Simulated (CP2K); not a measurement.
**CH7BGe (SMILES C[BH][GeH3]): PBE0/TZV2P-MOLOPT-PBE0-GTH (core potential)**

Aim: the energy change on altering one bond length of CH7BGe at PBE0/TZV2P-MOLOPT-PBE0-GTH (core potential), from 2 runs. 

The results are computed with CP2K 2026.2.

3 further runs of the same task are left out: 3 set aside as unsound or not needed.

## (1) Starting point

CH7BGe: 10 atoms, total charge 0, spin state singlet. SMILES: `C[BH][GeH3]`. The coordinates come from a PBE0-D4/def2-TZVP relaxation.

Bond lengths: C1–B2 1.548 Å, B2–Ge3 2.066 Å, C1–H4 1.093 Å, C1–H5 1.106 Å, C1–H6 1.091 Å, B2–H7 1.200 Å, Ge3–H8 1.544 Å, Ge3–H9 1.542 Å, Ge3–H10 1.542 Å. Some angles: C1–B2–Ge3 123.5°, C1–B2–H7 119.3°, Ge3–B2–H7 117.1°, B2–C1–H4 114.7°, B2–C1–H5 102.9°, B2–C1–H6 116.2°, B2–Ge3–H8 109.4°, B2–Ge3–H9 113.8°, B2–Ge3–H10 112.1°, H4–C1–H5 105.3°.

## (2) The energy at PBE0/TZV2P-MOLOPT-PBE0-GTH (core potential)

calc.inp

```
&GLOBAL
 PROJECT calc
 RUN_TYPE ENERGY
 PRINT_LEVEL MEDIUM
&END GLOBAL

&FORCE_EVAL
 METHOD QS
 &DFT
  BASIS_SET_FILE_NAME BASIS_MOLOPT_UZH
  BASIS_SET_FILE_NAME BASIS_ADMM_UZH
  POTENTIAL_FILE_NAME POTENTIAL_UZH
  &QS
   METHOD GPW
   EPS_DEFAULT 1.0E-10
  &END QS
  &MGRID
   CUTOFF 400
   REL_CUTOFF 50
   NGRIDS 4
  &END MGRID
  &POISSON
   PERIODIC NONE
   POISSON_SOLVER MULTIPOLE
  &END POISSON
  &SCF
   SCF_GUESS ATOMIC
   EPS_SCF 1.0E-06
   MAX_SCF 50
   &OT
    MINIMIZER CG
    PRECONDITIONER FULL_SINGLE_INVERSE
   &END OT
   &OUTER_SCF
    EPS_SCF 1.0E-06
    MAX_SCF 8
   &END OUTER_SCF
  &END SCF
  &XC
   &XC_FUNCTIONAL
    &PBE
     SCALE_X 0.75
     SCALE_C 1.0
    &END PBE
   &END XC_FUNCTIONAL
   &HF
    FRACTION 0.25
    &SCREENING
     EPS_SCHWARZ 1.0E-09
    &END SCREENING
    &MEMORY
     MAX_MEMORY 1050
    &END MEMORY
   &END HF
  &END XC
  &AUXILIARY_DENSITY_MATRIX_METHOD
   ADMM_TYPE ADMMS
   EXCH_CORRECTION_FUNC PBEX
  &END AUXILIARY_DENSITY_MATRIX_METHOD
  &PRINT
   &MOMENTS
    PERIODIC F
    REFERENCE COM
    MAX_MOMENT 1
   &END MOMENTS
   &MO_CUBES
    NLUMO 5
    NHOMO -1
    WRITE_CUBE F
   &END MO_CUBES
   &HIRSHFELD OFF
   &END HIRSHFELD
  &END PRINT
 &END DFT
 &SUBSYS
  &CELL
   ABC 11.6 11.1 11
   PERIODIC NONE
  &END CELL
  &COORD
   C      4.264750     6.633050     4.714800
   B      5.462150     5.662050     4.574800
   Ge     6.587350     5.000450     6.176100
   H      3.503450     6.533550     3.937500
   H      4.728750     7.622350     4.544900
   H      3.798950     6.683750     5.700300
   H      5.802050     5.303350     3.481500
   H      6.394450     3.477650     6.342800
   H      6.205250     5.656150     7.518500
   H      8.096550     5.226750     5.956600
  &END COORD
  &KIND C
   BASIS_SET ORB TZV2P-MOLOPT-PBE0-GTH-q4
   BASIS_SET AUX_FIT admm-tzp-q4
   POTENTIAL GTH-PBE0-q4
  &END KIND
  &KIND B
   BASIS_SET ORB TZV2P-MOLOPT-PBE0-GTH-q3
   BASIS_SET AUX_FIT admm-tzp-q3
   POTENTIAL GTH-PBE0-q3
  &END KIND
  &KIND Ge
   BASIS_SET ORB TZV2P-MOLOPT-PBE0-GTH-q4
   BASIS_SET AUX_FIT admm-tzp-q4
   POTENTIAL GTH-PBE0-q4
  &END KIND
  &KIND H
   BASIS_SET ORB TZV2P-MOLOPT-PBE0-GTH-q1
   BASIS_SET AUX_FIT admm-tzp-q1
   POTENTIAL GTH-PBE0-q1
  &END KIND
 &END SUBSYS
&END FORCE_EVAL
```

Command:

```
$ OMP_NUM_THREADS=1 cp2k.psmp -i calc.inp > calc.out 2>&1
```

What it wrote:

```text
CP2K| version string:                                       CP2K version 2026.2
[...]
 GLOBAL| Method name                                                        CP2K
[...]
 GLOBAL| Run type                                                         ENERGY
[...]
 DFT| Spin restricted Kohn-Sham (RKS) calculation                            RKS
 DFT| Multiplicity                                                             1
[...]
 DFT| Charge                                                                   0
[...]
 FUNCTIONAL| PBE:
 QS| Method:                                                                 GPW
[...]
 QS| Density cutoff [a.u.]:                                                200.0
[...]
 QS| Relative density cutoff [a.u.]:                                        25.0
[...]
                             - Atoms:                                         10
[...]
                             - Spherical basis functions:                    185
[...]
 Number of electrons:                                                         18
[...]
     1 OT CG       0.80E-01    4.7     0.09838395       -14.3183358234 -1.43E+01
[...]
    35 OT CG       0.13E+00    3.6     0.00000081       -16.5387177457 -1.53E-10
  *** SCF run converged in    35 steps ***
[...]
  Overlap energy of the core charge distribution:               0.00000283936709
  Self energy of the core charge distribution:                -37.92114698378646
  Core Hamiltonian energy:                                     11.51303057527825
  Hartree energy:                                              16.28174214010517
  Exchange-correlation energy:                                 -4.94119688730842
  Hartree-Fock Exchange energy:                                -1.47114942931421
  Total energy:                                               -16.53871774565858
[...]
                     Mulliken Population Analysis
 #  Atom  Element  Kind  Atomic population                           Net charge
       1     C        1          4.218990                             -0.218990
       2     B        2          2.676590                              0.323410
       3     Ge       3          4.217540                             -0.217540
       4     H        4          0.930104                              0.069896
       5     H        4          0.920891                              0.079109
       6     H        4          0.932575                              0.067425
       7     H        4          1.043296                             -0.043296
       8     H        4          1.015975                             -0.015975
       9     H        4          1.023528                             -0.023528
      10     H        4          1.020511                             -0.020511
 # Total charge                             18.000000                 -0.000000
[...]
  Dipole moment [Debye]
    X= -0.9072259E+00 Y=  0.8196188E+00 Z= -0.5984624E+00  Total=      1.3612462
[...]
 HOMO - LUMO gap [eV] :    6.112608
 ENERGY| Total FORCE_EVAL ( QS ) energy [hartree]            -16.538717745658577
[...]
```

It took 3.1 min on 1 thread of Arm Neoverse V2, shared host; peak memory 1.2 GiB.

## (3) The distorted shape at the same level

molecule.xyz

```xyz
10

C     -0.830671     0.897747    -0.191072
B      0.366729    -0.073253    -0.331072
Ge     1.491929    -0.734853     1.270228
H     -1.972600     0.748500    -1.357000
H     -0.366671     1.887047    -0.360972
H     -1.296471     0.948447     0.794428
H      0.706629    -0.431953    -1.424372
H      1.299029    -2.257653     1.436928
H      1.109829    -0.079153     2.612628
H      3.001129    -0.508553     1.050728
```

qs.inp

```
&GLOBAL
   PROJECT qs
   RUN_TYPE ENERGY
   PRINT_LEVEL MEDIUM
&END GLOBAL
&FORCE_EVAL
   METHOD QUICKSTEP
   &DFT
      BASIS_SET_FILE_NAME BASIS_MOLOPT_UZH
      BASIS_SET_FILE_NAME BASIS_ADMM_UZH
      POTENTIAL_FILE_NAME POTENTIAL_UZH
      # Quickstep
      &QS
         METHOD GPW
         EPS_DEFAULT 1.0E-10
      &END QS
      # plane-wave cutoff in Ry
      &MGRID
         CUTOFF 400
         REL_CUTOFF 50
         NGRIDS 4
      &END MGRID
      # no periodic images
      &POISSON
         PERIODIC NONE
         POISSON_SOLVER MULTIPOLE
      &END POISSON
      &SCF
         SCF_GUESS ATOMIC
         EPS_SCF 1.0E-06
         MAX_SCF 150
         ADDED_MOS 3
         &DIAGONALIZATION
            ALGORITHM STANDARD
         &END DIAGONALIZATION
         &MIXING
            METHOD DIRECT_P_MIXING
            ALPHA 0.4
         &END MIXING
      &END SCF
      &XC
         &XC_FUNCTIONAL
            &PBE
               SCALE_X 0.75
               SCALE_C 1.0
            &END PBE
         &END XC_FUNCTIONAL
         &HF
            FRACTION 0.25
            &SCREENING
               EPS_SCHWARZ 1.0E-09
            &END SCREENING
            &MEMORY
               MAX_MEMORY 1050
            &END MEMORY
         &END HF
      &END XC
      &AUXILIARY_DENSITY_MATRIX_METHOD
         ADMM_TYPE ADMMS
         EXCH_CORRECTION_FUNC PBEX
      &END AUXILIARY_DENSITY_MATRIX_METHOD
      &PRINT
         &MOMENTS
            PERIODIC F
            REFERENCE COM
            MAX_MOMENT 1
         &END MOMENTS
         &MO ON
            ENERGIES T
            OCCUPATION_NUMBERS T
            NDIGITS 6
            &EACH
               QS_SCF 0
            &END EACH
            ADD_LAST NUMERIC
         &END MO
         &HIRSHFELD OFF
         &END HIRSHFELD
      &END PRINT
   &END DFT
   &SUBSYS
      &CELL
         ABC 12 11.1 11
         PERIODIC NONE
      &END CELL
      &TOPOLOGY
         COORD_FILE_NAME molecule.xyz
         COORD_FILE_FORMAT XYZ
         &CENTER_COORDINATES
         &END CENTER_COORDINATES
      &END TOPOLOGY
      &KIND C
         BASIS_SET ORB TZV2P-MOLOPT-PBE0-GTH-q4
         BASIS_SET AUX_FIT admm-tzp-q4
         POTENTIAL GTH-PBE0-q4
      &END KIND
      &KIND B
         BASIS_SET ORB TZV2P-MOLOPT-PBE0-GTH-q3
         BASIS_SET AUX_FIT admm-tzp-q3
         POTENTIAL GTH-PBE0-q3
      &END KIND
      &KIND Ge
         BASIS_SET ORB TZV2P-MOLOPT-PBE0-GTH-q4
         BASIS_SET AUX_FIT admm-tzp-q4
         POTENTIAL GTH-PBE0-q4
      &END KIND
      &KIND H
         BASIS_SET ORB TZV2P-MOLOPT-PBE0-GTH-q1
         BASIS_SET AUX_FIT admm-tzp-q1
         POTENTIAL GTH-PBE0-q1
      &END KIND
   &END SUBSYS
&END FORCE_EVAL
```

Command:

```
$ OMP_NUM_THREADS=1 cp2k.psmp qs.inp > qs.out
```

What it wrote:

```text
CP2K| version string:                                       CP2K version 2026.2
[...]
 GLOBAL| Method name                                                        CP2K
[...]
 GLOBAL| Run type                                                         ENERGY
[...]
 DFT| Spin restricted Kohn-Sham (RKS) calculation                            RKS
 DFT| Multiplicity                                                             1
[...]
 DFT| Charge                                                                   0
[...]
 FUNCTIONAL| PBE:
 QS| Method:                                                                 GPW
[...]
 QS| Density cutoff [a.u.]:                                                200.0
[...]
 QS| Relative density cutoff [a.u.]:                                        25.0
[...]
                             - Atoms:                                         10
[...]
                             - Spherical basis functions:                    185
[...]
 Number of electrons:                                                         18
[...]
     1 P_Mix/Diag. 0.40E+00    5.0     1.90622166       -14.4276272231 -1.44E+01
[...]
    15 DIIS/Diag.  0.85E-06    3.3     0.00000077       -16.4631467835 -6.36E-12
  *** SCF run converged in    15 steps ***
[...]
  Overlap energy of the core charge distribution:               0.00000250911592
  Self energy of the core charge distribution:                -37.92114698378646
  Core Hamiltonian energy:                                     11.18774359364975
  Hartree energy:                                              16.54529409293248
  Exchange-correlation energy:                                 -4.84079679945741
  Hartree-Fock Exchange energy:                                -1.43424319598980
  Total energy:                                               -16.46314678353551
[...]
                     Mulliken Population Analysis
 #  Atom  Element  Kind  Atomic population                           Net charge
       1     C        1          4.266854                             -0.266854
       2     B        2          2.671705                              0.328295
       3     Ge       3          4.214042                             -0.214042
       4     H        4          0.928080                              0.071920
       5     H        4          0.906846                              0.093154
       6     H        4          0.917981                              0.082019
       7     H        4          1.039787                             -0.039787
       8     H        4          1.013348                             -0.013348
       9     H        4          1.022101                             -0.022101
      10     H        4          1.019257                             -0.019257
 # Total charge                             18.000000                  0.000000
[...]
  Dipole moment [Debye]
    X= -0.4548238E+00 Y=  0.7042335E+00 Z= -0.2574472E+00  Total=      0.8769769
 ENERGY| Total FORCE_EVAL ( QS ) energy [hartree]            -16.463146783535514
[...]
```

Wall time 56 s (1 thread of Arm Neoverse V2, shared host); peak memory 1.3 GiB.

## (4) What came out

Level: PBE0/TZV2P-MOLOPT-PBE0-GTH (core potential).

```
                                                         quantity         value
                                        first shape: total energy  -16.53872 Eh
                                       first shape: dipole moment        1.36 D
                                         first shape: HOMO energy      -7.81 eV
                                         first shape: LUMO energy      -1.70 eV
                                       first shape: HOMO–LUMO gap       6.11 eV
                                    distorted shape: total energy  -16.46315 Eh
                                   distorted shape: dipole moment        0.88 D
                                     distorted shape: HOMO energy      -7.71 eV
                                     distorted shape: LUMO energy      -1.93 eV
                                   distorted shape: HOMO–LUMO gap       5.78 eV
energy change with the C1–H4 bond stretched from 1.093 to 1.639 Å      2.056 eV
```

**Reading.** With the C1–H4 bond stretched from 1.093 to 1.639 Å the energy rises by 2.06 eV (198 kJ/mol).
